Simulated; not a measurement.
# CuAgS2: the cost of one run

Program: an electronic-structure code. Level of theory: DFT LDA+U (U = 6 eV, J = 0.5 eV on Cu d), plane waves, PAW. These are calculated values, not measurements.

2 further runs of the same task are left out: 2 that didn't finish. Runs told in other sessions of the task aren't counted.

### Step 1. The system as given

The structure is trigonal, space group R-3m (No. 166). The conventional cell has a = 3.597 Å, b = 3.597 Å, c = 19.589 Å, α = 90.00°, β = 90.00°, γ = 120.00°. Ag (site symmetry -3m) has 6 S at 2.86 Å in its first shell of neighbours. Cu (site symmetry -3m) has 6 S at 2.45 Å in its first shell of neighbours. S (site symmetry 3m) has 3 Cu at 2.45 Å and 3 Ag at 2.86 Å in its first shell of neighbours.

Structure file:

```
CELL_PARAMETERS angstrom
1.79859 1.03842 6.52956
-1.79859 1.03842 6.52956
0.00000 -4.15366 13.05912
ATOMIC_POSITIONS crystal
Ag 0.50000 0.50000 0.25000
Cu 0.00000 0.00000 0.00000
S 0.26670 0.26670 0.13335
S 0.73330 0.73330 0.36665
Ag 0.50000 0.50000 0.75000
Cu 0.00000 0.00000 0.50000
S 0.26670 0.26670 0.63335
S 0.73330 0.73330 0.86665
```

An earlier series on this cell reached its lowest free state from «antiferromagnetic site moments held at first, then free», perhaps among other starts (it ended with site moments under 0.05 μB).

### Step 2. Antiferromagnetic directions held

Input file input.yaml:

```yaml
crystal:
  lattice:
    - [1.79858834, 1.03841547, 6.52956203]
    - [-1.79858834, 1.03841547, 6.52956203]
    - [0.0, -4.15366186, 13.05912406]
  atoms:
    - { symbol: Ag, position: [0.5, 0.5, 0.25] }
    - { symbol: Cu, position: [0.0, 0.0, 0.0], spin: 2.0 }
    - { symbol: S, position: [0.2667, 0.2667, 0.13335] }
    - { symbol: S, position: [0.7333, 0.7333, 0.36665] }
    - { symbol: Ag, position: [0.5, 0.5, 0.75] }
    - { symbol: Cu, position: [0.0, 0.0, 0.5], spin: -2.0 }
    - { symbol: S, position: [0.2667, 0.2667, 0.63335] }
    - { symbol: S, position: [0.7333, 0.7333, 0.86665] }
basis:
  ecutwfc: 420
  ecutrho_ratio: 4
kpoints:
  mp_grid: { grid: [6, 6, 3] }
hamiltonian:
  xc: lda
  hubbard:
    sites:
      - { site: 1, l: d, u: 6.0, j: 0.5, starting_ns: [{ spin: up, occupation_matrix: s1up }, { spin: down, occupation_matrix: s1down }] }
      - { site: 5, l: d, u: 6.0, j: 0.5, starting_ns: [{ spin: up, occupation_matrix: s5up }, { spin: down, occupation_matrix: s5down }] }
    occupation_matrices:
      s1up:
        matrix:
          - [0.97, 0.0, 0.0, 0.0, 0.0]
          - [0.0, 0.97, 0.0, 0.0, 0.0]
          - [0.0, 0.0, 0.97, 0.0, 0.0]
          - [0.0, 0.0, 0.0, 0.97, 0.0]
          - [0.0, 0.0, 0.0, 0.0, 0.97]
      s1down:
        matrix:
          - [0.97, 0.0, 0.0, 0.0, 0.0]
          - [0.0, 0.362, 0.0, 0.0, 0.456]
          - [0.0, 0.0, 0.36401, 0.45658, 0.0]
          - [0.0, 0.0, 0.45658, 0.62599, 0.0]
          - [0.0, 0.456, 0.0, 0.0, 0.628]
      s5up:
        matrix:
          - [0.97, 0.0, 0.0, 0.0, 0.0]
          - [0.0, 0.362, 0.0, 0.0, 0.456]
          - [0.0, 0.0, 0.36401, 0.45658, 0.0]
          - [0.0, 0.0, 0.45658, 0.62599, 0.0]
          - [0.0, 0.456, 0.0, 0.0, 0.628]
      s5down:
        matrix:
          - [0.97, 0.0, 0.0, 0.0, 0.0]
          - [0.0, 0.97, 0.0, 0.0, 0.0]
          - [0.0, 0.0, 0.97, 0.0, 0.0]
          - [0.0, 0.0, 0.0, 0.97, 0.0]
          - [0.0, 0.0, 0.0, 0.0, 0.97]
    ns_hold: { iters: 8 }
scf:
  occupations: { method: gaussian, width: 0.05 }
  lower_state_search: "off"
  max_iter: 150
output:
  forces: true
  stress: true
  eigenvalues: true
  populations: true
  hubbard: { sites: [{ site: 1, l: d }, { site: 5, l: d }] }
magnetization:
  spin_polarized: true
  spin_locking: { lock_directions: true }
```

The typed matrices put 0.97 on the chosen orbitals and 0.02 on the others, and are held for 8 cycles. The lock stays on to the end, so the result is a constrained state unless its moments die out.

On the command line:

```console
$ dft run input.yaml --threads 4 --pin off --max-ram 6144MiB --backend cpu --events-out ev --progress --plain --runs-dir out
```

**Question.** How long does this run take on 4 threads of Arm Neoverse N1, shared host, and how much memory does it need?

About 66 s, with a peak of 1 GiB.
